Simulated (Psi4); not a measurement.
# UB3LYP/6-31G(d) (spherical functions) run of CH2NOSi (SMILES O=C=N[SiH2])

Aim: the vertical electron affinity of CH2NOSi at UB3LYP/6-31G* (spherical functions), from 2 runs. 

Program for the calculation: Psi4 1.11.

1 further run of the same task is left out (set aside as unsound or not needed).

## Step 1: The system as given

CH2NOSi: 6 atoms, total charge 0, spin state doublet. As SMILES, `O=C=N[SiH2]`. The coordinates come from a PBE0-D4/def2-TZVP relaxation.

Bond lengths: O1–C2 1.164 Å, C2–N3 1.195 Å, N3–Si4 1.706 Å, Si4–H5 1.486 Å, Si4–H6 1.486 Å. Angles: O1–C2–N3 178.3°, C2–N3–Si4 162.2°, N3–Si4–H5 108.6°, N3–Si4–H6 108.6°, H5–Si4–H6 111.4°.

## Step 2: Energy and forces at UB3LYP/6-31G(d) (spherical functions)

ch2nosi.xyz reads:

```xyz
6
CH2NOSi
O      1.089700    -2.025700     1.610400
C      0.648500    -1.177800     0.945400
N      0.216300    -0.284900     0.279200
Si    -0.683300     0.591600    -0.875300
H      0.261300     1.214200    -1.839100
H     -1.490500     1.618700    -0.166800
```

ch2nosi.py reads:

```python
import psi4

psi4.set_memory('1600 MB')
psi4.set_num_threads(1)
psi4.set_output_file('output.dat', False)

with open('ch2nosi.xyz') as f:
    atoms = ''.join(f.readlines()[2:])
mol = psi4.geometry('0 2\n' + atoms + 'symmetry c1\nno_reorient\nno_com')

psi4.set_options({
    'basis': '6-31G*',
    'reference': 'uks',
    'puream': True,
    'e_convergence': 1e-09,
    'd_convergence': 1e-08,
    'scf_type': 'pk',
    'dft_radial_points': 99,
    'dft_spherical_points': 590,
    'maxiter': 200,
})

result, w = psi4.gradient('b3lyp', molecule=mol, return_wfn=True)
psi4.oeprop(w, 'LOWDIN_CHARGES', 'DIPOLE', 'WIBERG_LOWDIN_INDICES', title='B3LYP')
print('gradient / Eh bohr^-1')
print(result.np.round(6))
print(f'energy = {w.energy():.10f} Eh')
```

Run with:

```bash
$ python ch2nosi.py
```

output.dat:

```text
[...]
  Running in c1 symmetry.
[...]
  Nuclear repulsion =  130.138313311121237
[...]
  Multiplicity = 2
[...]
  Nalpha       = 19
  Nbeta        = 18
[...]
    Number of basis functions: 64
[...]
   @UKS iter   1:  -458.53913621009235   -2.57551e-01   1.11598e-02 DIIS/ADIIS
[...]
   @UKS iter  15:  -458.75373603503232   -6.25278e-13   1.39755e-09 DIIS
[...]
   @S^2 Observed:                7.515319477E-01
[...]
    Orbital Energies [Eh]
    ---------------------
    Alpha Occupied:
       1A    -66.158378     2A    -19.201658     3A    -14.356980
       4A    -10.333324     5A     -5.317501     6A     -3.678469
       7A     -3.675418     8A     -3.672977     9A     -1.115766
      10A     -0.946747    11A     -0.632775    12A     -0.509385
      13A     -0.474507    14A     -0.471015    15A     -0.459330
      16A     -0.383086    17A     -0.337673    18A     -0.306107
      19A     -0.219328
    Alpha Virtual:
      20A      0.008304    21A      0.028299    22A      0.044661
      23A      0.096162    24A      0.096566    25A      0.154320
[...]
  @UKS Final Energy:  -458.75373603503232
   => Energetics <=
    Nuclear Repulsion Energy =            130.1383133111212373
    One-Electron Energy =                -888.9776729623785059
    Two-Electron Energy =                 334.4779786925759595
    DFT Exchange-Correlation Energy =     -34.3923550763510022
    Empirical Dispersion Energy =           0.0000000000000000
    VV10 Nonlocal Energy =                  0.0000000000000000
    Total Energy =                       -458.7537360350323183
[...]
  -Total Gradient:
     Atom            X                  Y                   Z
    ------   -----------------  -----------------  -----------------
       1       -0.010876698697     0.020698890688    -0.016351685934
       2        0.002918083624    -0.006128979669     0.004529054614
       3        0.004243986244    -0.009878582412     0.006801192907
       4        0.003815194330    -0.002327661354     0.004596590568
       5       -0.000485212786    -0.001071922218     0.000629340984
       6        0.000385653206    -0.001290715502    -0.000203489566
[...]
 Multipole Moments:
 ------------------------------------------------------------------------------------
     Multipole            Electronic (a.u.)      Nuclear  (a.u.)        Total (a.u.)
 ------------------------------------------------------------------------------------
 L = 1.  Multiply by 2.5417464519 to convert [e a0] to [Debye]
 Dipole X            :         -6.6285598            6.2876857           -0.3408741
 Dipole Y            :         27.1573093          -26.7422703            0.4150390
 Dipole Z            :        -12.2676453           11.8105993           -0.4570460
 Magnitude           :                                                    0.7052258
[...]
```

On the terminal:

```text
gradient / Eh bohr^-1
[[-0.010877  0.020699 -0.016352]
 [ 0.002918 -0.006129  0.004529]
 [ 0.004244 -0.009879  0.006801]
 [ 0.003815 -0.002328  0.004597]
 [-0.000485 -0.001072  0.000629]
 [ 0.000386 -0.001291 -0.000203]]
energy = -458.7537360350 Eh
```

It took 23 s on 1 thread of Intel Xeon Platinum 8223CL at 3.00GHz (Skylake/Cascade Lake), shared host; peak memory 0.76 GiB.

## Step 3: The singlet anion, same level

job.in reads:

```
memory 1.6 GB

molecule m {
  -1 1
  O      2.05923456    -3.82801821     3.04321495
  C      1.22548739    -2.22571943     1.78654708
  N      0.40874776    -0.53838297     0.52761153
  Si    -1.29124986     1.11796198    -1.65407728
  H      0.49378544     2.29450546    -3.47539532
  H     -2.81663679     3.05889968    -0.31520632
  units au
  symmetry c1
  no_reorient
  no_com
}

set basis 6-31G*
set puream true
set e_convergence 1e-09
set d_convergence 1e-08
set scf_type pk
set dft_radial_points 99
set dft_spherical_points 590

e_tot, wfn = gradient('b3lyp', return_wfn=True)
oeprop(wfn, 'MULLIKEN_CHARGES', 'MAYER_INDICES', 'WIBERG_LOWDIN_INDICES', title='B3LYP')
print_variables()
```

Run with:

```bash
$ psi4 -n 1 job.in job.out
```

job.out:

```text
[...]
  Running in c1 symmetry.
[...]
  Nuclear repulsion =  130.138313304408427
[...]
  Multiplicity = 1
[...]
  Nalpha       = 19
  Nbeta        = 19
[...]
    Number of basis functions: 64
[...]
   @RKS iter   1:  -458.48674867818494   -2.05164e-01   1.22205e-02 DIIS/ADIIS
[...]
   @RKS iter  12:  -458.78413079792801    0.00000e+00   1.62539e-09 DIIS
[...]
  @RKS Final Energy:  -458.78413079792801
   => Energetics <=
    Nuclear Repulsion Energy =            130.1383133044084275
    One-Electron Energy =                -897.3424246251847762
    Two-Electron Energy =                 343.0351115696633997
    DFT Exchange-Correlation Energy =     -34.6151310468151010
    Empirical Dispersion Energy =           0.0000000000000000
    VV10 Nonlocal Energy =                  0.0000000000000000
    Total Energy =                       -458.7841307979280145
[...]
 Multipole Moments:
 ------------------------------------------------------------------------------------
     Multipole            Electronic (a.u.)      Nuclear  (a.u.)        Total (a.u.)
 ------------------------------------------------------------------------------------
 L = 1.  Multiply by 2.5417464519 to convert [e a0] to [Debye]
 Dipole X            :         -5.5001351            6.2876858            0.7875506
 Dipole Y            :         27.0720034          -26.7422702            0.3297332
 Dipole Z            :        -11.0325462           11.8105992            0.7780530
 Magnitude           :                                                    1.1551305
[...]
  -Total Gradient:
     Atom            X                  Y                   Z
    ------   -----------------  -----------------  -----------------
       1       -0.028914612119     0.058481421622    -0.044288594107
       2        0.026683702384    -0.061833320379     0.042747439017
       3       -0.027583751337     0.015577892039    -0.032637452186
       4        0.053466639416     0.020307757996     0.051124452336
       5       -0.014256403865    -0.015695705261    -0.006151472342
       6       -0.009394805848    -0.016836814537    -0.010793666178
[...]
  Mulliken Charges: (a.u.)
   Center  Symbol    Alpha    Beta     Spin     Total
       1     O     4.21949  4.21949  0.00000 -0.43898
       2     C     2.81607  2.81607  0.00000  0.36787
       3     N     3.67894  3.67894  0.00000 -0.35788
       4    SI     7.14817  7.14817  0.00000 -0.29634
       5     H     0.56868  0.56868  0.00000 -0.13736
       6     H     0.56866  0.56866  0.00000 -0.13732
   Total alpha = 19.00000, Total beta = 19.00000, Total charge = -1.00000
  Mayer Bond Indices:
[...]
```

Wall time 14 s (1 thread of Intel Xeon Platinum 8223CL at 3.00GHz (Skylake/Cascade Lake), shared host); peak memory 0.76 GiB.

## Step 4: Outcome

Level: UB3LYP/6-31G* (spherical functions).

```
                                                            quantity          value
                                       doublet CH2NOSi: total energy  -458.75374 Eh
                                      doublet CH2NOSi: dipole moment         1.79 D
                 doublet CH2NOSi: HOMO energy (highest over α and β)       -5.97 eV
                  doublet CH2NOSi: LUMO energy (lowest over α and β)       -3.06 eV
                                               doublet CH2NOSi: ⟨S²⟩          0.752
                           doublet CH2NOSi: largest force on an atom     1.467 eV/Å
                                         singlet anion: total energy  -458.78413 Eh
                                          singlet anion: HOMO energy        1.48 eV
                                          singlet anion: LUMO energy        6.08 eV
singlet anion: HOMO–LUMO gap (to an unbound level, set by the basis)        4.60 eV
                             singlet anion: largest force on an atom     4.102 eV/Å
                   vertical electron affinity (to the singlet anion)       0.827 eV
```

**Reading.** At fixed nuclei the extra electron is bound by 0.83 eV (19.1 kcal/mol). The basis has no diffuse functions, so the error can be as large as this value. The largest force (doublet CH2NOSi) is 1.47 eV/Å: the shape isn't a stationary point for this species at this level. The HOMO (singlet anion) lies at positive energy, 1.48 eV; only total energies tell whether the electron is bound.
